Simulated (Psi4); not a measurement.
**TaF5 (tantalum pentafluoride) at BHLYP/def2-SVP (core potential)**

What is the energy change on altering one bond length of TaF5 (tantalum pentafluoride) at BHLYP/def2-SVP (core potential)? 

Program for the calculation: Psi4 1.11.

6 further runs of the same task are left out: 6 that didn't finish.

**1. Starting point**

TaF5: 6 atoms, total charge 0, spin state singlet. SMILES: `F[Ta](F)(F)(F)F`. The shape is that of a PBE0-D4/def2-TZVP optimisation.

Bond lengths: F1–Ta2 1.876 Å, Ta2–F3 1.846 Å, Ta2–F4 1.846 Å, Ta2–F5 1.876 Å, Ta2–F6 1.846 Å. Angles: F1–Ta2–F3 90.0°, F1–Ta2–F4 90.0°, F1–Ta2–F5 180.0°, F1–Ta2–F6 90.0°, F3–Ta2–F4 120.0°, F3–Ta2–F5 90.0°, F3–Ta2–F6 120.0°, F4–Ta2–F5 90.0°, F4–Ta2–F6 120.0°, F5–Ta2–F6 90.0°.

**2. A single-point energy at BHLYP/def2-SVP (core potential)**

Input file calc.in:

```
memory 2200 mb

molecule molecule1 {
  F
  Ta 1 r2
  F 2 r3 1 a3
  F 2 r4 3 a4 1 d4
  F 2 r5 4 a5 1 d5
  F 2 r6 4 a6 5 d6

  r2 = 1.875655
  r3 = 1.846017
  a3 = 90.00452
  r4 = 1.846006
  a4 = 119.99813
  d4 = -90.00423
  r5 = 1.875656
  a5 = 90.00129
  d5 = -179.98803
  r6 = 1.84602
  a6 = 119.99062
  d6 = 89.99406
  units angstrom
  symmetry c1
}

set puream true
set e_convergence 1e-09
set d_convergence 1e-08
set scf_type pk
set dft_radial_points 99
set dft_spherical_points 590

e_tot, wfn = energy('bhhlyp/def2-SVP', return_wfn=True)
oeprop(wfn, 'WIBERG_LOWDIN_INDICES', 'MULLIKEN_CHARGES', 'QUADRUPOLE')
```

Run with:

```
$ psi4 -i calc.in -o calc.out -n 1
```

calc.out, cut to the lines that bear on the results:

```text
[...]
    !!!  WARNING: ECP capability is in beta. Please check occupations closely.  !!!
[...]
  Running in c1 symmetry.
[...]
  Nuclear repulsion =  316.002977635872980
[...]
  Multiplicity = 1
[...]
  Nalpha       = 29
  Nbeta        = 29
[...]
    Number of basis functions: 102
[...]
   @RKS iter   1:  -555.43803034832729   -1.15332e+00   1.03110e-02 ADIIS/DIIS
[...]
   @RKS iter  11:  -555.86865944863484   -2.42153e-11   6.11914e-09 DIIS
[...]
    Orbital Energies [Eh]
    ---------------------
    Doubly Occupied:
       1A    -25.358700     2A    -25.358687     3A    -25.358668
       4A    -25.324512     5A    -25.324367     6A     -3.095446
       7A     -1.789920     8A     -1.789917     9A     -1.783955
      10A     -1.365584    11A     -1.336561    12A     -1.331661
      13A     -1.331645    14A     -1.289776    15A     -0.641707
      16A     -0.630032    17A     -0.630024    18A     -0.620292
      19A     -0.620288    20A     -0.613237    21A     -0.570370
      22A     -0.568975    23A     -0.565649    24A     -0.565647
      25A     -0.536254    26A     -0.536253    27A     -0.530296
      28A     -0.526570    29A     -0.526556
[...]
  @RKS Final Energy:  -555.86865944863484
   => Energetics <=
    Nuclear Repulsion Energy =            316.0029776358729805
    One-Electron Energy =               -1420.7241470187477717
    Two-Electron Energy =                 579.4707217002404605
    DFT Exchange-Correlation Energy =     -30.6182117660004245
    Empirical Dispersion Energy =           0.0000000000000000
    VV10 Nonlocal Energy =                  0.0000000000000000
    Total Energy =                       -555.8686594486348440
[...]
 Multipole Moments:
 ------------------------------------------------------------------------------------
     Multipole            Electronic (a.u.)      Nuclear  (a.u.)        Total (a.u.)
 ------------------------------------------------------------------------------------
 L = 1.  Multiply by 2.5417464519 to convert [e a0] to [Debye]
 Dipole X            :          0.0008184           -0.0006908            0.0001276
 Dipole Y            :         -0.0056642            0.0052320           -0.0004322
 Dipole Z            :         -0.0000117            0.0000088           -0.0000029
 Magnitude           :                                                    0.0004507
 L = 2.  Multiply by 1.3450342976 to convert [e a0^2] to [Debye ang]
 Quadrupole XX       :       -201.0046242          164.2706440          -36.7339801
 Quadrupole XY       :          0.0140100           -0.0132571            0.0007529
[...]
  Mulliken Charges: (a.u.)
   Center  Symbol    Alpha    Beta     Spin     Total
       1     F     4.69785  4.69785  0.00000 -0.39570
       2    TA     5.59013  5.59013  0.00000  1.81973
       3     F     4.67139  4.67139  0.00000 -0.34279
       4     F     4.67138  4.67138  0.00000 -0.34277
       5     F     4.69785  4.69785  0.00000 -0.39570
       6     F     4.67139  4.67139  0.00000 -0.34278
   Total alpha = 29.00000, Total beta = 29.00000, Total charge = -0.00000
  Wiberg Bond Indices using Orthogonal Lowdin Orbitals:
[...]
```


**3. The distorted shape, same level**

Input file calc.py:

```python
import psi4

psi4.set_memory('2200 MB')
psi4.set_num_threads(1)
psi4.core.set_output_file('f5ta.out', False)

molecule = psi4.geometry("""
F     -0.385167    -0.923377     2.167551
Ta     0.645083     0.366403     1.276971
F      2.187233    -0.495307     1.812701
F     -0.806180    -0.458120    -1.596180
F      1.675093     1.656473     0.386531
F     -0.091027     1.686193     2.337201
symmetry c1
no_reorient
no_com
""")

psi4.set_options({
    'basis': 'def2-SVP',
    'puream': True,
    'e_convergence': 1e-09,
    'd_convergence': 1e-08,
    'scf_type': 'pk',
    'dft_radial_points': 99,
    'dft_spherical_points': 590,
})

result, w = psi4.energy("BHHLYP", return_wfn=True)
psi4.oeprop(w, "WIBERG_LOWDIN_INDICES", "MULLIKEN_CHARGES", "DIPOLE", title="BHHLYP")
print(f'total energy {result:.8f} hartree = {result * 27.211386:.5f} eV')
```

Run with:

```
$ python calc.py
```

f5ta.out, cut to the lines that bear on the results:

```text
[...]
    !!!  WARNING: ECP capability is in beta. Please check occupations closely.  !!!
[...]
  Running in c1 symmetry.
[...]
  Nuclear repulsion =  283.073367710143316
[...]
  Multiplicity = 1
[...]
  Nalpha       = 29
  Nbeta        = 29
[...]
    Number of basis functions: 102
[...]
 WARNING: Atomic UHF is not converging! Try casting from a smaller basis or call Rob at CCMST.
   -------------------------
[...]
   @RKS iter   1:  -555.03504159245495   -1.15733e+00   1.13329e-02 ADIIS/DIIS
[...]
   @RKS iter  18:  -555.63322063887983   -8.86757e-12   6.20356e-09 DIIS
[...]
  @RKS Final Energy:  -555.63322063887983
   => Energetics <=
    Nuclear Repulsion Energy =            283.0733677101433159
    One-Electron Energy =               -1354.2321978873410444
    Two-Electron Energy =                 546.0496020623287450
    DFT Exchange-Correlation Energy =     -30.5239925240110139
    Empirical Dispersion Energy =           0.0000000000000000
    VV10 Nonlocal Energy =                  0.0000000000000000
    Total Energy =                       -555.6332206388798340
[...]
 Multipole Moments:
 ------------------------------------------------------------------------------------
     Multipole            Electronic (a.u.)      Nuclear  (a.u.)        Total (a.u.)
 ------------------------------------------------------------------------------------
 L = 1.  Multiply by 2.5417464519 to convert [e a0] to [Debye]
 Dipole X            :        -58.7964052           59.7260168            0.9296116
 Dipole Y            :        -33.4041965           33.9319166            0.5277201
 Dipole Z            :       -116.4019980          118.2417869            1.8397890
 Magnitude           :                                                    2.1277899
[...]
  Mulliken Charges: (a.u.)
   Center  Symbol    Alpha    Beta     Spin     Total
       1     F     4.67590  4.67590  0.00000 -0.35179
       2    TA     5.61343  5.61343  0.00000  1.77315
       3     F     4.65046  4.65046  0.00000 -0.30093
       4     F     4.73385  4.73385  0.00000 -0.46771
       5     F     4.67590  4.67590  0.00000 -0.35179
       6     F     4.65046  4.65046  0.00000 -0.30092
   Total alpha = 29.00000, Total beta = 29.00000, Total charge =  0.00000
  Wiberg Bond Indices using Orthogonal Lowdin Orbitals:
[...]
```

The script printed:

```text
total energy -555.63322064 hartree = -15119.55004 eV
```


**4. Summary of results**

At BHLYP/def2-SVP (core potential):

| quantity | value |
| --- | --- |
| first shape: total energy | -555.86866 Eh |
| first shape: dipole moment | 0.00 D |
| first shape: HOMO energy | -14.33 eV |
| first shape: LUMO energy | -1.73 eV |
| first shape: HOMO–LUMO gap | 12.60 eV |
| distorted shape: total energy | -555.63322 Eh |
| distorted shape: dipole moment | 5.41 D |
| distorted shape: HOMO energy | -9.35 eV |
| distorted shape: LUMO energy | -4.98 eV |
| distorted shape: HOMO–LUMO gap | 4.36 eV |
| energy change with the Ta2–F4 bond stretched from 1.846 to 3.323 Å | 6.407 eV |

In words: With the Ta2–F4 bond stretched from 1.846 to 3.323 Å the energy rises by 6.41 eV (618 kJ/mol). The first shape isn't relaxed at this level, so the change isn't measured from a minimum. A restricted reference can't describe the breaking bond well at this length.

Of two timed runs behind this (inputs of 6 atoms), the shorter took 20 s of wall time and the longer 30 s, on one thread of Intel Xeon Platinum 8259CL (Skylake/Cascade Lake). The hosts were shared, so the times are rough.
